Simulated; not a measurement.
# Zn2O3: one candidate structure, part 2 of 2

Where does Zn2O3 go from the start given, A-type sesquioxide type (P-3m1, No. 164)?

DFT PBE, scalar-relativistic, plane waves, PAW. Earlier steps stand in the parts before.

## 4. Relaxing cell and atoms

input.yaml

```yaml
crystal:
  lattice:
    - [3.173833337, 0.0, 0.0]
    - [-1.5869166685, 2.7486202972, 0.0]
    - [0.0, 0.0, 6.3571525215]
  atoms:
    - { symbol: Zn, position: [0.3333333333, 0.6666666667, 0.2138687217] }
    - { symbol: Zn, position: [0.6666666667, 0.3333333333, 0.7861312783] }
    - { symbol: O, position: [0.0, 0.0, 0.0], spin: 0.62 }
    - { symbol: O, position: [0.3333333333, 0.6666666667, 0.6766572887], spin: 0.62 }
    - { symbol: O, position: [0.6666666667, 0.3333333333, 0.3233427113], spin: 0.62 }
basis:
  ecutwfc: 420
kpoints:
  mp_grid: { grid: [12, 12, 6] }
hamiltonian:
  xc: pbe
scf:
  occupations: { method: gaussian, width: 0.1 }
output:
  forces: true
  stress: true
  eigenvalues: true
  populations: true
magnetization:
  spin_polarized: true
relax:
  adjacent_minimum: "off"
  f_tol: 0.01
  max_steps: 80
  cell: { stress_tol: 0.05 }
```

Launch:

```sh
dft run input.yaml --threads 1 --pin off --max-ram 2560MiB --backend cpu --events-out ev --progress --plain --runs-dir out
```

What it wrote:

```text
Warning: RAYON_NUM_THREADS=1 ignored (pool sized by the plan → 1); use --threads N
Engine: dft, x86_64-unknown-linux-gnu
Pseudopotentials: kind: paw
Pseudopotential: Zn, paw, valence charge 12, recommended cutoff 420 eV (normal), Zn.paw
Pseudopotential: O, paw, valence charge 6, recommended cutoff 420 eV (normal), O.paw
Functional definition: PBE
  parameter kappa = 0.804
  parameter beta = 0.06672455060314922
  exchange = pbe_x(kappa = kappa, mu = beta*pi^2/3)
  correlation = pbe_c(beta = beta)
Crystal: 5 atoms, lattice volume = 55.458 Å³
Basis set: ecut = 420 eV, 1077 PW (Γ), exchange–correlation on 48×48×90 points (8 copies of the dense FFT grid, shifted against one another)
Bands: 27, of which v1, the nominal top of the filled ones, is band 21 counted from 1 (20 counted from 0)
Symmetry: 12 space group operations
Space group: P-3m1 (ITA 164), of the structure as read, at distance tolerance 3.8e-5 Å
Magnetic group: BNS 164.85 (UNI 1315), of the structure as read, at distance tolerance 3.8e-5 Å
k-points: 100 of 864
Non-local potential: Zn, projectors of the file, l = 0: 2, l = 1: 2, l = 2: 3, l = 3: 1
Non-local potential: O, projectors of the file, l = 0: 2, l = 1: 2, l = 2: 1
PAW form: soft (Blöchl's): semilocal exchange-correlation on the pseudo side does not see the compensation charge
PAW one-centre angular grid: Zn, 590 points (default); XC on 64 Gauss nodes
PAW one-centre angular grid: O, 110 points (default); XC on 64 Gauss nodes
Initial density: superposition of atomic densities (chi_scale 0.1, normalization cell, long waves kept (reshape's long-wave potential 0.34 eV rms))
Starting moments: Σ|m| = 1.86 μB on 3 of 5 sites
Initial wavefunctions: pseudopotential atomic-orbital guess
Functional: x = pbe(κ = 0.804, μ = 0.2195149727645171), c = pbe(β = 0.06672455060314922)
SCF iter   1: F=—  HF=-8337.438336 eV  |F-HF|=—  |Δ(HF+E_count)|=         —  Δρ=5.87e-2 (↑5.87e-2 ↓5.64e-2)  dr2=3.96e0  dr2_m=1.43e-1  M=1.996 μB ∫|m|=2.078 μB  β_m=1.00  ethr=3.10e-3  ⟨swp⟩=5.4  Hψ=22134  notcnv=0
preconditioner: auto → Kerker (q_TF=auto, 2.605 Å⁻¹)  [metal: Δε(μ)=0.002 eV  Ē_g=14.565 eV  σ=0.100 eV  W_gap=0.01  n_scr=22 (ndim 8)  ℏωp=32.3 eV  f_vac=0.023  D(μ)=2.73/eV (n_scr^D=24)]
spin=Collinear: Kerker preconditioning applied to the charge; magnetization (m = ρ↑ − ρ↓) channel mixes plain (no charge-response kernel on spin).
SCF iter   2: F=—  HF=-8336.557952 eV  |F-HF|=—  |Δ(HF+E_count)|=   8.80e-1  Δρ=3.11e-2 (↑3.11e-2 ↓2.71e-2)  dr2=1.26e0  dr2_m=1.11e-2  M=2.000 μB ∫|m|=2.133 μB  β_m=0.30  ethr=3.10e-3  ⟨swp⟩=2.0  Hψ=11561  notcnv=0  defer=230
SCF iter   3: F=—  HF=-8336.259826 eV  |F-HF|=—  |Δ(HF+E_count)|=   2.98e-1  Δρ=1.14e-2 (↑1.14e-2 ↓1.03e-2)  dr2=1.53e-1  dr2_m=2.96e-2  M=2.000 μB ∫|m|=2.137 μB  β_m=0.30  ethr=2.99e-3  ⟨swp⟩=3.0  Hψ=11074  notcnv=0  defer=232
SCF iter   4: F=—  HF=-8336.218052 eV  |F-HF|=—  |Δ(HF+E_count)|=   4.18e-2  Δρ=8.25e-3 (↑8.25e-3 ↓6.31e-3)  dr2=1.05e-1  dr2_m=1.52e-2  M=2.000 μB ∫|m|=2.141 μB  β_m=0.30  ethr=3.64e-4  ⟨swp⟩=2.0  Hψ=11542  notcnv=0  defer=222
SCF iter   5: F=—  HF=-8336.250650 eV  |F-HF|=—  |Δ(HF+E_count)|=   3.26e-2  Δρ=1.02e-2 (↑3.43e-3 ↓1.02e-2)  dr2=4.04e-2  dr2_m=1.85e-2  M=2.000 μB ∫|m|=2.144 μB  β_m=0.30  ethr=2.49e-4  ⟨swp⟩=2.0  Hψ=9632  notcnv=0  defer=222
SCF iter   6: F=—  HF=-8336.244935 eV  |F-HF|=—  |Δ(HF+E_count)|=   5.72e-3  Δρ=6.65e-3 (↑3.62e-3 ↓6.65e-3)  dr2=1.32e-2  dr2_m=1.19e-2  M=2.000 μB ∫|m|=2.147 μB  β_m=0.30  ethr=9.61e-5  ⟨swp⟩=2.3  Hψ=9579  notcnv=0  defer=220
SCF iter   7: F=—  HF=-8336.244087 eV  |F-HF|=—  |Δ(HF+E_count)|=   8.48e-4  Δρ=5.76e-3 (↑5.76e-3 ↓1.73e-3)  dr2=1.01e-2  dr2_m=4.95e-3  M=2.000 μB ∫|m|=2.149 μB  β_m=0.30  ethr=3.15e-5  ⟨swp⟩=2.7  Hψ=10197  notcnv=0  defer=220
SCF iter   8: F=—  HF=-8336.244991 eV  |F-HF|=—  |Δ(HF+E_count)|=   9.03e-4  Δρ=3.90e-3 (↑3.90e-3 ↓1.75e-3)  dr2=2.13e-3  dr2_m=3.58e-3  M=2.000 μB ∫|m|=2.151 μB  β_m=0.30  ethr=2.41e-5  ⟨swp⟩=2.0  Hψ=8298  notcnv=0  defer=220
SCF iter   9: F=—  HF=-8336.248155 eV  |F-HF|=—  |Δ(HF+E_count)|=   3.16e-3  Δρ=3.05e-3 (↑1.82e-3 ↓3.05e-3)  dr2=1.15e-3  dr2_m=2.72e-3  M=2.000 μB ∫|m|=2.152 μB  β_m=0.30  ethr=5.08e-6  ⟨swp⟩=2.4  Hψ=9249  notcnv=0  defer=220
SCF iter  10: F=—  HF=-8336.249333 eV  |F-HF|=—  |Δ(HF+E_count)|=   1.18e-3  Δρ=2.01e-3 (↑2.01e-3 ↓1.01e-3)  dr2=9.78e-4  dr2_m=9.37e-4  M=2.000 μB ∫|m|=2.154 μB  β_m=0.30  ethr=2.74e-6  ⟨swp⟩=2.0  Hψ=8941  notcnv=0  defer=220
SCF iter  11: F=—  HF=-8336.249362 eV  |F-HF|=—  |Δ(HF+E_count)|=   2.91e-5  Δρ=1.49e-3 (↑1.49e-3 ↓1.02e-3)  dr2=4.32e-4  dr2_m=6.85e-4  M=2.000 μB ∫|m|=2.155 μB  β_m=0.30  ethr=2.33e-6  ⟨swp⟩=1.0  Hψ=5180  notcnv=0  defer=220
SCF iter  12: F=—  HF=-8336.249249 eV  |F-HF|=—  |Δ(HF+E_count)|=   1.13e-4  Δρ=1.06e-3 (↑1.06e-3 ↓8.32e-4)  dr2=1.18e-4  dr2_m=4.38e-4  M=2.000 μB ∫|m|=2.156 μB  β_m=0.30  ethr=1.03e-6  ⟨swp⟩=2.0  Hψ=8364  notcnv=0  defer=220
Mixer restart at iter 12: flushing history
spin-set hold released at iteration 12 (site moments contracting): the magnetisation degrees of freedom join the quasi-Newton model from the next iteration; the mixer history was flushed
SCF iter  13: F=—  HF=-8336.249335 eV  |F-HF|=—  |Δ(HF+E_count)|=   8.62e-5  Δρ=8.96e-4 (↑7.43e-4 ↓8.96e-4)  dr2=2.94e-5  dr2_m=3.39e-4  M=2.000 μB ∫|m|=2.157 μB  β_m=0.65  ethr=2.80e-7  ⟨swp⟩=1.8  Hψ=6819  notcnv=0  defer=220
SCF iter  14: F=—  HF=-8336.249471 eV  |F-HF|=—  |Δ(HF+E_count)|=   1.36e-4  Δρ=4.43e-4 (↑3.73e-4 ↓4.43e-4)  dr2=2.27e-5  dr2_m=7.47e-5  M=2.000 μB ∫|m|=2.158 μB  β_m=0.82  ethr=7.01e-8  ⟨swp⟩=2.0  Hψ=9442  notcnv=0  defer=220
SCF iter  15: F=—  HF=-8336.249597 eV  |F-HF|=—  |Δ(HF+E_count)|=   1.26e-4  Δρ=2.40e-4 (↑3.81e-5 ↓2.40e-4)  dr2=6.16e-5  dr2_m=6.32e-6  M=2.000 μB ∫|m|=2.159 μB  β_m=0.91  ethr=5.39e-8  ⟨swp⟩=2.0  Hψ=9427  notcnv=0  defer=220
SCF iter  16: F=—  HF=-8336.249595 eV  |F-HF|=—  |Δ(HF+E_count)|=   1.89e-6  Δρ=1.08e-4 (↑4.48e-5 ↓1.08e-4)  dr2=1.26e-5  dr2_m=7.23e-7  M=2.000 μB ∫|m|=2.159 μB  β_m=0.68  ethr=5.39e-8  ⟨swp⟩=2.1  Hψ=8669  notcnv=0  defer=220
SCF iter  17: F=—  HF=-8336.249592 eV  |F-HF|=—  |Δ(HF+E_count)|=   3.31e-6  Δρ=2.28e-5 (↑1.81e-5 ↓2.28e-5)  dr2=1.47e-6  dr2_m=1.35e-8  M=2.000 μB ∫|m|=2.159 μB  β_m=0.82  ethr=2.99e-8  ⟨swp⟩=2.0  Hψ=8578  notcnv=0  defer=220
SCF iter  18: F=—  HF=-8336.249592 eV  |F-HF|=—  |Δ(HF+E_count)|=   2.47e-8  Δρ=9.46e-6 (↑6.83e-6 ↓9.46e-6)  dr2=3.60e-7  dr2_m=2.19e-9  M=2.000 μB ∫|m|=2.159 μB  β_m=0.78  ethr=3.51e-9  ⟨swp⟩=2.0  Hψ=8793  notcnv=0  defer=220
iter 19 did not close the SCF: its close was put off until two iterations running show no level that it waits for move by more than its bar (scf_convergence_deferred on its scf_iter line)
SCF iter  19: F=-8336.249592 eV  HF=-8336.249592 eV  |F-HF|=3.34e-8  |Δ(HF+E_count)|=   2.79e-8  Δρ=4.30e-6 (↑3.27e-6 ↓4.30e-6)  dr2=6.05e-8  dr2_m=1.25e-9  M=2.000 μB ∫|m|=2.159 μB  β_m=0.85  ethr=2.38e-10  ⟨swp⟩=7.4  Hψ=24460  notcnv=0
iter 20 did not close the SCF: its close was put off until two iterations running show no level that it waits for move by more than its bar (scf_convergence_deferred on its scf_iter line)
SCF iter  20: F=-8336.249592 eV  HF=-8336.249592 eV  |F-HF|=8.97e-9  |Δ(HF+E_count)|=   3.53e-9  Δρ=3.24e-6 (↑1.95e-6 ↓3.24e-6)  dr2=1.60e-8  dr2_m=4.27e-10  M=2.000 μB ∫|m|=2.159 μB  β_m=0.93  ethr=1.44e-10  ⟨swp⟩=1.8  Hψ=15532  notcnv=0
SCF iter  21: F=-8336.249592 eV  HF=-8336.249592 eV  |F-HF|=1.95e-10  |Δ(HF+E_count)|=  3.75e-10  Δρ=9.73e-7 (↑4.11e-7 ↓9.73e-7)  dr2=1.15e-9  dr2_m=8.41e-11  M=2.000 μB ∫|m|=2.159 μB  ethr=3.80e-11  ⟨swp⟩=1.7  Hψ=15887  notcnv=0
SCF 1 converged in 21 iterations: F = -8336.249592 eV  dr2 = 1.15e-9
relax step   1: F+E_penalty+E_count = -8336.24959191 eV  Δ(F+E_penalty+E_count) = +0.000e0 eV  max|allowed force component| = 4.004e-2 eV/Å  Δτ_max = 0.0000 Å  P = -0.034 GPa  Ω = 55.458 Å³  (21 SCF iters, dr2 threshold 1.00e-7 eV, accepted)
[... from here on, the SCF cycles and remarks between the steps are left out ...]
relax step   2: F+E_penalty+E_count = -8336.24973873 eV  Δ(F+E_penalty+E_count) = -1.468e-4 eV  max|allowed force component| = 3.246e-2 eV/Å  Δτ_max = 0.0111 Å  P = -0.172 GPa  Ω = 55.750 Å³  energy of the carried Pulay correction = -1.432e-3 eV  (7 SCF iters, dr2 threshold 4.60e-7 eV, accepted)
relax step   3: F+E_penalty+E_count = -8336.24999359 eV  Δ(F+E_penalty+E_count) = -2.549e-4 eV  max|allowed force component| = 3.387e-2 eV/Å  Δτ_max = 0.0232 Å  P = +0.356 GPa  Ω = 56.001 Å³  energy of the carried Pulay correction = -2.651e-3 eV  (9 SCF iters, dr2 threshold 3.58e-7 eV, accepted)
relax step   4: F+E_penalty+E_count = -8336.25001641 eV  Δ(F+E_penalty+E_count) = -2.282e-5 eV  max|allowed force component| = 6.535e-3 eV/Å  Δτ_max = 0.0028 Å  P = -0.097 GPa  Ω = 56.074 Å³  energy of the carried Pulay correction = -3.006e-3 eV  (7 SCF iters, dr2 threshold 5.00e-7 eV, accepted)
relax step   5: F+E_penalty+E_count = -8336.25034292 eV  Δ(F+E_penalty+E_count) = -3.265e-4 eV  max|allowed force component| = 2.171e-3 eV/Å  Δτ_max = 0.0020 Å  P = -0.021 GPa  Ω = 56.012 Å³  energy of the carried Pulay correction = -2.706e-3 eV  (6 SCF iters, dr2 threshold 4.08e-8 eV, accepted)
relax step   6: F+E_penalty+E_count = -8336.25357142 eV  Δ(F+E_penalty+E_count) = -3.229e-3 eV  max|allowed force component| = 2.574e-3 eV/Å  Δτ_max = 0.0000 Å  P = +0.066 GPa  Ω = 56.012 Å³  stress off target by 2.09e-1 GPa  SCF on the basis re-selected at this cell (its energy is not comparable with the rows above)  (10 SCF iters)
relax step   7: F+E_penalty+E_count = -8336.25292511 eV  Δ(F+E_penalty+E_count) = +6.463e-4 eV  max|allowed force component| = 1.843e-2 eV/Å  Δτ_max = 0.0052 Å  P = -0.108 GPa  Ω = 56.199 Å³  energy of the carried Pulay correction = -8.329e-4 eV  (8 SCF iters, dr2 threshold 1.09e-7 eV, accepted)
relax step   8: F+E_penalty+E_count = -8336.25279203 eV  Δ(F+E_penalty+E_count) = +1.331e-4 eV  max|allowed force component| = 2.015e-3 eV/Å  Δτ_max = 0.0048 Å  P = +0.007 GPa  Ω = 56.245 Å³  energy of the carried Pulay correction = -1.042e-3 eV  (8 SCF iters, dr2 threshold 3.11e-8 eV, accepted)
relax step   9: F+E_penalty+E_count = -8336.25382877 eV  Δ(F+E_penalty+E_count) = -1.037e-3 eV  max|allowed force component| = 2.090e-3 eV/Å  Δτ_max = 0.0000 Å  P = +0.020 GPa  Ω = 56.245 Å³  stress off target by 6.66e-2 GPa  SCF on the basis re-selected at this cell (its energy is not comparable with the rows above)  (10 SCF iters)
relax step  10: F+E_penalty+E_count = -8336.25348440 eV  Δ(F+E_penalty+E_count) = +3.444e-4 eV  max|allowed force component| = 3.449e-4 eV/Å  Δτ_max = 0.0029 Å  P = +0.004 GPa  Ω = 56.327 Å³  energy of the carried Pulay correction = -3.739e-4 eV  (8 SCF iters, dr2 threshold 1.11e-8 eV, accepted)
relax step  11: F+E_penalty+E_count = -8336.25390153 eV  Δ(F+E_penalty+E_count) = -4.171e-4 eV  max|allowed force component| = 4.726e-4 eV/Å  Δτ_max = 0.0000 Å  P = +0.006 GPa  Ω = 56.327 Å³  stress off target by 2.40e-2 GPa  SCF on the basis re-selected at this cell (its energy is not comparable with the rows above)  (8 SCF iters)
basis re-selected at this cell: Δ(F+E_penalty+E_count) = -4.171e-4 eV, ΔP = +0.002 GPa vs the last step (what re-selecting the basis moved, of the pressure what is left beyond the Pulay correction that the steps carried, after the strain that the cell walked since its last selection, with what the two solves' SCF thresholds leave and, on support functions, any second-order correction that the steps lacked; it is no measure of the basis error at this ecutwfc). This SCF's stress stands 2.40e-2 GPa from its target on what of the cell is left free (relax.cell.stress_tol is 5.00e-2 GPa) and its largest allowed force component is 4.73e-4 eV/Å (relax.f_tol is 1.00e-2 eV/Å): within both
SCF converged after 8 iterations
Magnetization: 2.0000 μB (22.0000 up, 20.0000 down)
Absolute magnetization: 2.1672 μB (∫|ρ↑−ρ↓|, with the PAW one-centre terms)
Spin contamination: 0.0090 ħ² per cell (⟨S²⟩ above its minimum at these occupations)
Per-site moments (μB) at R_I (Å): [(0.12620771248196697, 0.8079636986173514), (0.12620771248196705, 0.8079636986173511), (0.5823070945672222, 0.9365740672877841), (0.5452201874497943, 0.8079636986173511), (0.5452201874497945, 0.8079636986173514)]
Free energy (F): -8336.253902 eV
Harris-Foulkes:  -8336.253902 eV  (|F-HF|=1.64e-11)
Internal energy: -8336.241876 eV  (E = F + TS)
E sigma→0 (E₀):  -8336.247889 eV
Entropy (-TS):   -0.012026 eV (-2.405 meV/atom)
Fermi energy:    6.184558 eV
--- Per-component energies (eV) ---
  E_band       = 19.814522
  E_kinetic    = 778.010060
  E_local      = -4483.438088  (includes V_loc(G=0)·N_el)
  E_nonlocal   = 1377.056366
  E_hartree    = 1815.710564
  E_xc         = -491.687344
  E_vxc        = -381.255645  (∫ρ·V_xc dr)
  E_paw        = -4130.380379  (= ΣΔE_a)
  E_vpaw       = -901.985537  (= ΣTr[D̂ρ^β])
  E_aug_tail   = 0.006348  (compensation charges beyond the density's cutoff)
  E_ewald      = -3201.519403
  E_smearing   = -0.012026  (= −TS)
  E_closure    = -0.000000  (closes the sum)
  Σ components = -8336.253902   (vs F -8336.253902, Δ=0.00e0)
--- Forces (eV/Å), atoms counted from 1 ---
  atom   1  Zn     0.00000000     0.00000000    -0.00047258
  atom   2  Zn    -0.00000000    -0.00000000     0.00047258
  atom   3  O     -0.00000000     0.00000000     0.00000000
  atom   4  O      0.00000000     0.00000000     0.00018440
  atom   5  O     -0.00000000    -0.00000000    -0.00018440
  max |Σ_I F_I| component: 2.78e-17 eV/Å
--- Stress (GPa, compression-positive) ---
       -0.003614      -0.000000       0.000000
       -0.000000      -0.003614       0.000000
       -0.000000       0.000000       0.023950
  P = ⅓ Tr σ = 0.0056 GPa (0.056 kbar)
--- Band table (eV; the first three rows and the last of 200) ---
  k-point 0 ↑: bands = ["-12.3918", "-11.4281", "-10.8905", "0.0194", "0.0194", "0.2264", "0.2264", "0.4992", "0.6035", "1.2585", "1.2585", "1.3476", "1.3476", "2.4194", "3.5108", "4.5879", "4.5879", "5.5597", "5.5987", "5.5987", "5.9148", "5.9148", "9.2927", "12.6886", "13.3554", "19.0342", "19.8103"]
[... 3 lines left out ...]
--- Relaxed structure (8 steps of the walk, 8 accepted, 3 SCFs on fresh bases) ---
  F+E_penalty+E_count = -8336.25390153 eV   max|allowed force component| = 4.726e-4 eV/Å   (the final SCF, on the basis selected at the relaxed cell)
  cell:  # Å, volume = 56.3272 Å³
    - [3.1524456436239783, 9.295100549733622e-33, 9.264367406224876e-18]
    - [-1.5762228218119891, 2.7300980114279505, -4.632183703112438e-18]
    - [1.8556423845641443e-17, -5.434564528227265e-35, 6.544740535570599]
  atoms:
    - { symbol: Zn, position: [0.3333333333333333, 0.6666666666666666, 0.20739859723875106] }
    - { symbol: Zn, position: [0.6666666666666666, 0.3333333333333333, 0.7926014027612489] }
    - { symbol: O, position: [-1.3050351152611384e-35, -6.55436827939063e-35, -4.636507688359277e-69] }
    - { symbol: O, position: [0.3333333333333333, 0.6666666666666666, 0.682010797491436] }
    - { symbol: O, position: [0.6666666666666666, 0.3333333333333333, 0.3179892025085641] }
--- Löwdin populations: 5 sites ---
  site symbol       q [e]    m [muB]
     0     Zn     10.4580     0.0773
     1     Zn     10.4580     0.0773
     2      O      6.9428     0.6121
     3      O      6.9153     0.6355
     4      O      6.9153     0.6355
  spilling = 0.007396 (of n_electrons = 42.000000)
```

Wall time 99 s (1 thread of Intel Xeon 6975P-C (Granite Rapids), shared host); peak memory 0.55 GiB.

Step by step:

| step | energy from step 1 (eV/cell) | largest force component (eV/Å) | pressure (GPa) | volume (Å³) |
| --- | --- | --- | --- | --- |
| 1 | 0.0000 | 0.0400 | -0.03 | 55.46 |
| 2 | -0.0001 | 0.0325 | -0.17 | 55.75 |
| 3 | -0.0004 | 0.0339 | 0.36 | 56.00 |
| 4 | -0.0004 | 0.0065 | -0.10 | 56.07 |
| 5 | -0.0008 | 0.0022 | -0.02 | 56.01 |
| 6 | -0.0040 | 0.0026 | 0.07 | 56.01 |
| 7 | -0.0033 | 0.0184 | -0.11 | 56.20 |
| 8 | -0.0032 | 0.0020 | 0.01 | 56.24 |
| 9 | -0.0042 | 0.0021 | 0.02 | 56.24 |
| 10 | -0.0039 | 0.0003 | 0.00 | 56.33 |
| 11 | -0.0043 | 0.0005 | 0.01 | 56.33 |

Step 1 is the start. Steps 6, 9, 11 each repeat the geometry before them on a plane-wave basis chosen anew, so the energy can jump there without any move.

|  | before | after | change |
| --- | --- | --- | --- |
| a (Å) | 3.174 | 3.152 | -0.7 % |
| b (Å) | 3.174 | 3.152 | -0.7 % |
| c (Å) | 6.357 | 6.545 | +3.0 % |
| volume (Å³/atom) | 11.09 | 11.27 | +1.6 % |
| shortest distance (Å) | 1.960 | 1.959 | -0.1 % |
| space group (0.01 Å) | P-3m1 | P-3m1 | same |

Forces and stress were held to the start's 12 operations: a distortion of lower symmetry was not tested.

Per atom:

```
atom  moment in the atom's sphere (μB)  Löwdin electrons
 Zn1                              0.13             10.46
 Zn2                              0.13             10.46
  O3                              0.58              6.94
  O4                              0.55              6.92
  O5                              0.55              6.92
```

The Löwdin counts miss 0.31 of the 42 electrons, which the atomic orbitals do not span, so they are no charges.

## 5. Results

The summary covers parts 1 to 2. Changes of volume or cell count from the first structure of part 1.

Formation energies count from the elements, computed with the same settings in runs not shown here.

| quantity | value |
| --- | --- |
| cell | a = 3.152 Å, b = 3.152 Å, c = 6.545 Å, α = 90.00°, β = 90.00°, γ = 120.00° |
| space group | P-3m1 (No. 164) |
| volume | 11.27 Å³/atom |
| gap on the mesh | none (metal) |
| formation energy from the elements | -0.656 eV/atom |
| largest moment | 0.58 μB |

In words: The space group stayed P-3m1, and from the first guess the volume went from 9.93 to 11.27 Å³/atom. With -0.66 eV/atom it lies under the elements, which doesn't yet make it stable against other compounds of them.
